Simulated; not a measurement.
# GaH3 (SMILES [H][Ga]([H])[H]) at CAM-B3LYP/STO-3G

What is the energy change on altering one bond length of GaH3 at CAM-B3LYP/STO-3G? 

Program for the calculation: unnamed code.

81 further runs of the same task are left out: 49 that didn't finish, 32 set aside as unsound or not needed.

### 1 The molecule

GaH3: 4 atoms, total charge 0, spin state singlet. SMILES: `[H][Ga]([H])[H]`. The shape comes from GFN2-xTB, which is rough for such elements, and wasn't checked as a minimum.

Bond lengths: Ga1–H2 1.567 Å, Ga1–H3 1.567 Å, Ga1–H4 1.566 Å. Angles: H2–Ga1–H3 120.0°, H2–Ga1–H4 120.0°, H3–Ga1–H4 120.0°.

### 2 The energy at CAM-B3LYP/STO-3G

File molecule.yaml:

```yaml
crystal:
  periodic: [false, false, false]
  atoms:
    - {symbol: Ga, position_ang: [-0.000160, 0.000060, 0.001280]}
    - {symbol: H, position_ang: [1.566090, -0.029140, 0.013370]}
    - {symbol: H, position_ang: [-0.757820, 1.371010, -0.018620]}
    - {symbol: H, position_ang: [-0.808110, -1.341930, 0.003970]}
basis:
  gaussian: {orbitals: STO-3G}
accuracy: high
hamiltonian: {xc: {name: CAM-B3LYP}}
```

On the command line:

```
dft run molecule.yaml --threads 1 --pin off --max-ram 2610MiB --events-out events.jsonl --progress --plain --runs-dir runs
```

Log:

```text
Warning: RAYON_NUM_THREADS=1 ignored (pool sized by the plan → 1); use --threads N
Functional definition: CAM-B3LYP
  name "CAM-B3LYP"
  parameter alpha = 0.19
  parameter beta = 0.46
  parameter omega = 0.33/bohr
  parameter ac = 0.81
  exchange = (1 - alpha - beta)*b88_x + beta*b88_x_sr(omega) + alpha*exact_x + beta*exact_x_lr(omega)
  correlation = (1 - ac)*vwn5_c + ac*lyp_c
262 factors; integrals over basis functions are off by at most 5.8e-9 eV
99 factors; integrals over basis functions are off by at most 1.8e-9 eV
mean field evaluation 1: about -51544.4905 eV, gradient 3.6e2 eV
mean field evaluation 2: about -51780.3872 eV, gradient 6.8e1 eV
mean field evaluation 4: about -51724.9679 eV, gradient 1.9e2 eV
mean field evaluation 8: about -51810.1577 eV, gradient 2.2e0 eV
mean field evaluation 16: about -51810.3163 eV, gradient 3.4e0 eV
mean field evaluation 32: about -51810.7126 eV, gradient 4.0e-2 eV
mean field evaluation 64: about -51810.7126 eV, gradient 1.5e-2 eV
mean field evaluation 96: about -51809.4380 eV, gradient 1.9e1 eV
mean field evaluation 128: about -51810.7126 eV, gradient 1.9e-3 eV
mean field -51810.71259923 eV, -1904.0085694592 hartree, gradient 1.2e-8 eV, S^2 0.000000; 6 other end points of the search recorded, 0 dependent functions left out
reference -51810.71261142 eV, -1904.0085699073 hartree; 17, 17 occupied and 4, 4 virtual orbitals, 262 factors
Total energy: -51810.71261142 eV, -1904.0085699073 hartree
```

Run time: 17 s. Hardware: 1 thread of Arm Neoverse V1, shared host.

### 3 The distorted shape at the same level

File molecule.yaml:

```yaml
crystal:
  periodic: [false, false, false]
  atoms:
    - symbol: Ga
      position_ang: [0.189238, -0.342646, 0.006255]
    - symbol: H
      position_ang: [1.755488, -0.371846, 0.018345]
    - symbol: H
      position_ang: [-0.757820, 1.371010, -0.018620]
    - symbol: H
      position_ang: [-0.618712, -1.684636, 0.008945]
basis:
  gaussian:
    orbitals: STO-3G
hamiltonian:
  xc: {name: CAM-B3LYP}
total_charge: 0
accuracy: high
magnetization:
  spin_polarized: false
  initial_magnetization: 0
```

On the command line:

```
dft run molecule.yaml --threads 1 --pin off --max-ram 2610MiB --events-out events.jsonl --progress --plain --runs-dir runs
```

Log:

```text
Warning: RAYON_NUM_THREADS=1 ignored (pool sized by the plan → 1); use --threads N
[... 8 set-up lines as earlier in the session ...]
259 factors; integrals over basis functions are off by at most 2.5e-8 eV
100 factors; integrals over basis functions are off by at most 1.1e-9 eV
mean field evaluation 1: about -51459.5132 eV, gradient 3.6e2 eV
mean field evaluation 2: about -51765.5720 eV, gradient 6.0e1 eV
mean field evaluation 4: about -51520.3310 eV, gradient 3.3e2 eV
mean field evaluation 8: about -51788.9654 eV, gradient 4.4e1 eV
mean field evaluation 16: about -51809.2812 eV, gradient 2.1e-1 eV
mean field evaluation 32: about -51809.2391 eV, gradient 1.3e-1 eV
mean field evaluation 64: about -51809.1373 eV, gradient 2.8e0 eV
mean field -51809.24982523 eV, -1903.9548135065 hartree, gradient 4.6e-8 eV, S^2 0.000000; 6 other end points of the search recorded, 0 dependent functions left out
reference -51809.24983756 eV, -1903.9548139596 hartree; 17, 17 occupied and 4, 4 virtual orbitals, 259 factors
Total energy: -51809.24983756 eV, -1903.9548139596 hartree
```

It took 2.2 s on 1 thread of Arm Neoverse V1, shared host.

### 4 What came out

At CAM-B3LYP/STO-3G:

```
                                                          quantity           value
                                         first shape: total energy  -1904.00857 Eh
                                     distorted shape: total energy  -1903.95481 Eh
energy change with the Ga1–H3 bond stretched from 1.567 to 1.958 Å        1.463 eV
```

In words: With the Ga1–H3 bond stretched from 1.567 to 1.958 Å the energy rises by 1.46 eV (141 kJ/mol). The first shape isn't relaxed at this level, so the change isn't measured from a minimum. The minimal basis adds a large error of its own.
